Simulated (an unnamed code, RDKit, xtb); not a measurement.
# C3H9PSSi2: which of the isomers drawn lies lowest?, part 2 of 2

A sample of isomers of C3H9PSSi2 is drawn. Aim: find which of them has the lowest free energy at 298.15 K, then its properties. The sample is small against all isomers, and the most stable one of this formula need not be in it.

xtb, the unnamed code and PySCF; isolated molecules. The steps go on from the part before.

## (6) Ranking at PBE0-D3(BJ)/def2-SVP

```
 label     spin  r2SCAN-D4/def2-SVP (kcal/mol)  PBE0-D3(BJ)/def2-SVP, relaxed (kcal/mol)     time
 c567b  singlet                            0.0                                       0.0     75 s
 c973c  singlet                           29.8                                      33.9     53 s
c567bt  triplet                           93.3                                      57.4  4.4 min
```

c567b: Bond lengths: C1–C2 1.338 Å, C2–Si6 1.864 Å, C3–Si6 1.895 Å, P4–Si6 2.258 Å, S5–Si6 2.177 Å, C3–Si7 1.888 Å, S5–Si7 2.167 Å, C1–H8 1.096 Å, C1–H9 1.096 Å, C2–H10 1.099 Å, P4–H11 1.428 Å, P4–H12 1.428 Å, C3–H13 1.100 Å, C3–H14 1.101 Å, Si7–H15 1.493 Å, Si7–H16 1.493 Å. Some angles: C1–C2–Si6 123.5°, C2–Si6–C3 114.4°, C2–Si6–P4 108.4°, C2–Si6–S5 110.8°, C3–Si6–P4 112.4°, C3–Si6–S5 94.6°, P4–Si6–S5 116.1°, Si6–C3–Si7 92.3°, Si6–S5–Si7 77.8°, C3–Si7–S5 95.1°.

c973c: Bond lengths: C1–C2 1.217 Å, C2–Si6 1.835 Å, S5–Si6 2.140 Å, C3–Si7 1.872 Å, P4–Si7 2.260 Å, S5–Si7 2.171 Å, C1–H8 1.076 Å, Si6–H9 1.488 Å, Si6–H10 1.491 Å, Si7–H11 1.496 Å, C3–H12 1.101 Å, C3–H13 1.101 Å, C3–H14 1.100 Å, P4–H15 1.427 Å, P4–H16 1.429 Å. Some angles: C1–C2–Si6 179.1°, C2–Si6–S5 111.4°, Si6–S5–Si7 99.0°, C3–Si7–P4 109.0°, C3–Si7–S5 107.3°, P4–Si7–S5 113.7°, C2–C1–H8 179.7°, C2–Si6–H9 109.5°, C2–Si6–H10 107.9°, S5–Si6–H9 106.3°.

c567bt: Bond lengths: C1–C2 1.445 Å, C2–Si6 1.857 Å, C3–Si6 1.893 Å, P4–Si6 2.259 Å, S5–Si6 2.188 Å, C3–Si7 1.888 Å, S5–Si7 2.163 Å, C1–H8 1.097 Å, C1–H9 1.097 Å, C2–H10 1.103 Å, P4–H11 1.429 Å, P4–H12 1.428 Å, C3–H13 1.100 Å, C3–H14 1.102 Å, Si7–H15 1.494 Å, Si7–H16 1.493 Å. Some angles: C1–C2–Si6 120.5°, C2–Si6–C3 112.9°, C2–Si6–P4 108.9°, C2–Si6–S5 110.6°, C3–Si6–P4 114.6°, C3–Si6–S5 93.8°, P4–Si6–S5 115.5°, Si6–C3–Si7 92.6°, Si6–S5–Si7 77.9°, C3–Si7–S5 94.7°.

## (7) Harmonic analysis of the finalists

The lowest few in one piece go on as finalists. In this search the thermal terms come from GFN2-xTB at its own nearest minimum. The first, c567b:

start.xyz

```xyz
16
c567b
C     -1.542659    -1.711019     0.327878
C     -0.900457    -0.569164     0.599439
C      0.443137     1.304319    -1.560408
P      2.178767     0.532113     1.328236
S      1.318580    -1.560202    -1.678389
Si     0.673215    -0.047512    -0.252323
Si     0.829630     0.109680    -2.970835
H     -2.466808    -1.995207     0.843361
H     -1.161668    -2.407999    -0.427891
H     -1.312458     0.101359     1.366624
H      2.399161    -0.819338     1.734925
H      3.268816     0.535943     0.405345
H     -0.570201     1.732248    -1.581828
H      1.175917     2.121940    -1.479251
H      1.989105     0.508345    -3.822888
H     -0.336724    -0.186886    -3.853829
```

Started as:

```sh
$ xtb start.xyz --gfn 2 --ohess tight
```

The program printed, cut to the lines that bear on the results:

```text
* xtb version 6.7.1
[...]
          :  # basis functions                  61          :
[...]
          :  # electrons                        40          :
[...]
          :  Hamiltonian                  GFN2-xTB          :
[...]
          :  net charge                          0          :
          :  unpaired electrons                  0          :
[...]
   *** convergence criteria satisfied after 15 iterations ***
[...]
   *** GEOMETRY OPTIMIZATION CONVERGED AFTER 16 ITERATIONS ***
[...]
   *** convergence criteria satisfied after 3 iterations ***
[...]
         ::                     SUMMARY                     ::
         :::::::::::::::::::::::::::::::::::::::::::::::::::::
         :: total energy             -20.215767343129 Eh    ::
         :: gradient norm              0.000441260667 Eh/a0 ::
         :: HOMO-LUMO gap              3.098561840640 eV    ::
         ::.................................................::
         :: SCC energy               -20.450045432250 Eh    ::
         :: -> isotropic ES            0.042804817565 Eh    ::
         :: -> anisotropic ES          0.001217021551 Eh    ::
         :: -> anisotropic XC          0.009859235316 Eh    ::
         :: -> dispersion             -0.015954942920 Eh    ::
         :: repulsion energy           0.234278089121 Eh    ::
         :: add. restraining           0.000000000000 Eh    ::
         :: total charge               0.000000000000 e     ::
         :::::::::::::::::::::::::::::::::::::::::::::::::::::
[...]
        20        2.0000           -0.3656515              -9.9499 (HOMO)
        21                         -0.2517814              -6.8513 (LUMO)
[...]
molecular dipole:
                 x           y           z       tot (Debye)
 q only:       -0.590       0.653      -0.252
   full:       -0.684       0.858      -0.251       2.861
molecular quadrupole (traceless):
[...]
          | TOTAL ENERGY              -20.215767343199 Eh   |
          | TOTAL ENTHALPY            -20.098240622128 Eh   |
          | TOTAL FREE ENERGY         -20.148949868569 Eh   |
          | GRADIENT NORM               0.000441034241 Eh/α |
[...]
```

## (8) Zero-point energy and free-energy terms

As xtb prints them, at 298.15 K, with its own treatment of low modes:

```
 label                 SMILES     spin  lowest mode (cm⁻¹)  zero-point (kcal/mol)  G − E (kcal/mol)
 c567b  C=C[Si@]1(P)C[SiH2]S1  singlet                  37                   65.8              41.9
 c973c   C#C[SiH2]S[Si@H](C)P  singlet                 12i                   62.8              37.5
c567bt  C=C[Si@]1(P)C[SiH2]S1  triplet                  33                   62.8              38.6
```

c973c keeps an imaginary mode, a small one that points to a nearly free motion; the harmonic terms are rough for it.

## (9) The final energy

Each finalist gets a single point at CCSD(T)/def2-SVP + MP2/def2-TZVPP - MP2/def2-SVP.

c567b, CCSD(T)/def2-SVP:

input.yaml

```yaml
crystal:
  periodic: [false, false, false]
  atoms:
    - {symbol: C, position_ang: [-1.542659, -1.711019, 0.327878]}
    - {symbol: C, position_ang: [-0.900457, -0.569164, 0.599439]}
    - {symbol: C, position_ang: [0.443137, 1.304319, -1.560408]}
    - {symbol: P, position_ang: [2.178767, 0.532113, 1.328236]}
    - {symbol: S, position_ang: [1.318580, -1.560202, -1.678389]}
    - {symbol: Si, position_ang: [0.673215, -0.047512, -0.252323]}
    - {symbol: Si, position_ang: [0.829630, 0.109680, -2.970835]}
    - {symbol: H, position_ang: [-2.466808, -1.995207, 0.843361]}
    - {symbol: H, position_ang: [-1.161668, -2.407999, -0.427891]}
    - {symbol: H, position_ang: [-1.312458, 0.101359, 1.366624]}
    - {symbol: H, position_ang: [2.399161, -0.819338, 1.734925]}
    - {symbol: H, position_ang: [3.268816, 0.535943, 0.405345]}
    - {symbol: H, position_ang: [-0.570201, 1.732248, -1.581828]}
    - {symbol: H, position_ang: [1.175917, 2.121940, -1.479251]}
    - {symbol: H, position_ang: [1.989105, 0.508345, -3.822888]}
    - {symbol: H, position_ang: [-0.336724, -0.186886, -3.853829]}
basis:
  gaussian:
    orbitals: def2-SVP
magnetization:
  spin_polarized: false
correlation:
  method: ccsd_t
  frozen_orbitals: {S: 5, P: 5, C: 1, H: 0, Si: 5}
```

Started as:

```sh
$ dft run input.yaml --threads 4 --pin off --max-ram 7830MiB --events-out events.jsonl --progress --plain --runs-dir runs
```

The program printed, cut to the lines that bear on the results:

```text
Warning: RAYON_NUM_THREADS=4 ignored (pool sized by the plan → 4); use --threads N
Functional definition: HF
  name "HF"
[...]
1556 factors; integrals over basis functions are off by at most 1.3e-3 eV
[...]
mean field -39035.57501461 eV, -1434.5309225238 hartree, gradient 2.1e-6 eV, S^2 0.000000; 0 other end points of the search recorded, 0 dependent functions left out
23 core orbitals not correlated: weight in the atoms' cores, before any rotation towards them, 1.000 or more for the frozen orbitals, at most 0.000 for the correlated occupied ones
reference -39035.57501461 eV, -1434.5309225238 hartree; 20, 20 occupied and 116, 116 virtual orbitals, 1556 factors
second order -22.93415755 eV of doubles, -0.00000000 eV of singles
cycle   1  -24.43269400 eV  change    -1.5e0 eV  update   1.2e-1
[...]
cycle   9  -25.31287016 eV  change    6.4e-6 eV  update   2.0e-5
perturbative correction -0.93253714 eV, -0.0342701079 hartree
Total energy: -39061.82042191 eV, -1435.4954234523 hartree
```

Run time: 36 s. Hardware: 4 threads of Arm Neoverse V1, shared host; peak memory 1.3 GiB.

## (10) c567b at MP2/def2-TZVPP

input.yaml, as its differences from that of step 9:

```diff
@@ -20,8 +20,3 @@
 basis:
-  gaussian:
-    orbitals: def2-SVP
-magnetization:
-  spin_polarized: false
-correlation:
-  method: ccsd_t
-  frozen_orbitals: {S: 5, P: 5, C: 1, H: 0, Si: 5}
+  gaussian: {orbitals: def2-TZVPP}
+correlation: {method: mp2, frozen_orbitals: {S: 5, P: 5, C: 1, H: 0, Si: 5}}
```

Started as:

```sh
$ dft run input.yaml --threads 4 --pin off --max-ram 7830MiB --events-out events.jsonl --progress --plain --runs-dir runs
```

The program printed:

```text
Warning: RAYON_NUM_THREADS=4 ignored (pool sized by the plan → 4); use --threads N
[... 2 set-up lines as earlier in the session ...]
  exchange = exact_x
  correlation = 0
2234 factors; integrals over basis functions are off by at most 1.2e-3 eV
mean field evaluation 1: about -39046.5498 eV, gradient 3.8e1 eV
mean field evaluation 2: about -39047.1058 eV, gradient 3.8e1 eV
mean field evaluation 4: about -39051.6638 eV, gradient 4.3e0 eV
mean field evaluation 8: about -39051.7568 eV, gradient 4.0e-1 eV
mean field evaluation 16: about -39051.7577 eV, gradient 2.4e-6 eV
mean field -39051.75772312 eV, -1435.1256260925 hartree, gradient 2.4e-6 eV, S^2 0.000000; 0 other end points of the search recorded, 0 dependent functions left out
23 core orbitals not correlated: weight in the atoms' cores, before any rotation towards them, 1.000 or more for the frozen orbitals, at most 0.000 for the correlated occupied ones
reference -39051.75772312 eV, -1435.1256260925 hartree; 20, 20 occupied and 344, 344 virtual orbitals, 2234 factors
second order -28.91101637 eV of doubles, -0.00000000 eV of singles
Total energy: -39080.66873949 eV, -1436.1880863476 hartree
```

It took 17 s on 4 threads of Arm Neoverse V1, shared host; peak memory 1.6 GiB.

## (11) c973c at CCSD(T)/def2-SVP

input.yaml

```yaml
crystal:
  periodic: [false, false, false]
  atoms:
    - {symbol: C, position_ang: [2.694868, -0.121888, 1.125870]}
    - {symbol: C, position_ang: [1.814763, 0.527456, 1.660482]}
    - {symbol: C, position_ang: [-2.169986, 2.800350, -1.358249]}
    - {symbol: P, position_ang: [-0.188161, 0.128752, -1.912169]}
    - {symbol: S, position_ang: [-1.379127, 1.271120, 1.410253]}
    - {symbol: Si, position_ang: [0.480876, 1.517573, 2.440337]}
    - {symbol: Si, position_ang: [-0.746877, 1.866707, -0.579116]}
    - {symbol: H, position_ang: [3.475783, -0.695005, 0.657412]}
    - {symbol: H, position_ang: [0.255074, 1.038478, 3.831073]}
    - {symbol: H, position_ang: [0.912121, 2.944382, 2.443670]}
    - {symbol: H, position_ang: [0.461213, 2.736139, -0.427771]}
    - {symbol: H, position_ang: [-1.899356, 3.128744, -2.373787]}
    - {symbol: H, position_ang: [-3.060814, 2.157376, -1.428194]}
    - {symbol: H, position_ang: [-2.428008, 3.683670, -0.755348]}
    - {symbol: H, position_ang: [0.593010, -0.507809, -0.902197]}
    - {symbol: H, position_ang: [-1.377091, -0.594288, -1.585143]}
basis:
  gaussian:
    orbitals: def2-SVP
correlation:
  method: ccsd_t
  frozen_orbitals: {S: 5, P: 5, C: 1, H: 0, Si: 5}
```

Started as:

```sh
$ dft run input.yaml --threads 4 --pin off --max-ram 7830MiB --events-out events.jsonl --progress --plain --runs-dir runs
```

The program printed, cut to the lines that bear on the results:

```text
Warning: RAYON_NUM_THREADS=4 ignored (pool sized by the plan → 4); use --threads N
[... 2 set-up lines as earlier in the session ...]
[...]
1555 factors; integrals over basis functions are off by at most 1.2e-3 eV
[...]
mean field -39034.55738819 eV, -1434.4935254428 hartree, gradient 1.2e-6 eV, S^2 0.000000; 0 other end points of the search recorded, 0 dependent functions left out
23 core orbitals not correlated: weight in the atoms' cores, before any rotation towards them, 1.000 or more for the frozen orbitals, at most 0.000 for the correlated occupied ones
reference -39034.55738819 eV, -1434.4935254428 hartree; 20, 20 occupied and 116, 116 virtual orbitals, 1555 factors
second order -22.86265046 eV of doubles, -0.00000000 eV of singles
cycle   1  -24.28203891 eV  change    -1.4e0 eV  update   1.3e-1
[...]
cycle   9  -25.22586172 eV  change    1.9e-6 eV  update   1.6e-5
perturbative correction -0.92283159 eV, -0.0339134354 hartree
Total energy: -39060.70608150 eV, -1435.4544721976 hartree
```

Wall time 35 s (4 threads of Arm Neoverse V1, shared host); peak memory 1.3 GiB.

## (12) Putting it together

Energies in kcal/mol from c567b; G adds the thermal terms to the CCSD(T)/def2-SVP + MP2/def2-TZVPP - MP2/def2-SVP energy. The columns left of the relaxed level are at the tight-binding geometries.

```
 label                 SMILES     spin  r2SCAN-D4/def2-SVP  PBE0-D3(BJ)/def2-SVP  HF/def2-SVP  MP2/def2-SVP  CCSD(T)/def2-SVP + MP2/def2-TZVPP - MP2/def2-SVP     G  share at equilibrium     T1
 c567b  C=C[Si@]1(P)C[SiH2]S1  singlet                 0.0                   0.0          0.0           0.0                                               0.0   0.0               100.0 %  0.012
 c973c   C#C[SiH2]S[Si@H](C)P  singlet                29.8                  33.9         23.5          25.1                                              26.5  22.1               < 0.1 %  0.012
c567bt  C=C[Si@]1(P)C[SiH2]S1  triplet                93.3                  57.4         40.7          66.1                                              65.2  61.9               < 0.1 %  0.014
```

Lowest found: c567b, `C=C[Si@]1(P)C[SiH2]S1`, a singlet. Bond lengths: C1–C2 1.338 Å, C2–Si6 1.864 Å, C3–Si6 1.895 Å, P4–Si6 2.258 Å, S5–Si6 2.177 Å, C3–Si7 1.888 Å, S5–Si7 2.167 Å, C1–H8 1.096 Å, C1–H9 1.096 Å, C2–H10 1.099 Å, P4–H11 1.428 Å, P4–H12 1.428 Å, C3–H13 1.100 Å, C3–H14 1.101 Å, Si7–H15 1.493 Å, Si7–H16 1.493 Å. Some angles: C1–C2–Si6 123.5°, C2–Si6–C3 114.4°, C2–Si6–P4 108.4°, C2–Si6–S5 110.8°, C3–Si6–P4 112.4°, C3–Si6–S5 94.6°, P4–Si6–S5 116.1°, Si6–C3–Si7 92.3°, Si6–S5–Si7 77.8°, C3–Si7–S5 95.1°.

```xyz
16

C    -1.5427   -1.7110    0.3279
C    -0.9005   -0.5692    0.5994
C     0.4431    1.3043   -1.5604
P     2.1788    0.5321    1.3282
S     1.3186   -1.5602   -1.6784
Si    0.6732   -0.0475   -0.2523
Si    0.8296    0.1097   -2.9708
H    -2.4668   -1.9952    0.8434
H    -1.1617   -2.4080   -0.4279
H    -1.3125    0.1014    1.3666
H     2.3992   -0.8193    1.7349
H     3.2688    0.5359    0.4053
H    -0.5702    1.7322   -1.5818
H     1.1759    2.1219   -1.4793
H     1.9891    0.5083   -3.8229
H    -0.3367   -0.1869   -3.8538
```

## (13) Results

This closing draws on all 2 parts.

| quantity | value |
| --- | --- |
| lowest structure found | C=C[Si@]1(P)C[SiH2]S1, singlet |
| next finalist | C#C[SiH2]S[Si@H](C)P, singlet, 22.1 kcal/mol higher in G |
| share at equilibrium, among the finalists | 100.0 % |
| funnel | 16 starts, 15 minima at GFN2-xTB, 6 screening runs, 3 relaxed, 3 ranked |

`C=C[Si@]1(P)C[SiH2]S1` comes out lowest. The margin of 22.1 kcal/mol over the next finalist is beyond the usual error of the last level; it says nothing of structures that weren't ranked. r2SCAN-D4/def2-SVP, PBE0-D3(BJ)/def2-SVP, HF/def2-SVP and MP2/def2-SVP already put its bonding pattern lowest among the structures in one piece. 3 minima inside the window were never screened. The search is not exhaustive (a finite list of starts, one conformer a finalist), so a lower isomer can't be ruled out. Only 4 drawn patterns were tried, so whole families of isomers are missing, and the result ranks this sample alone.
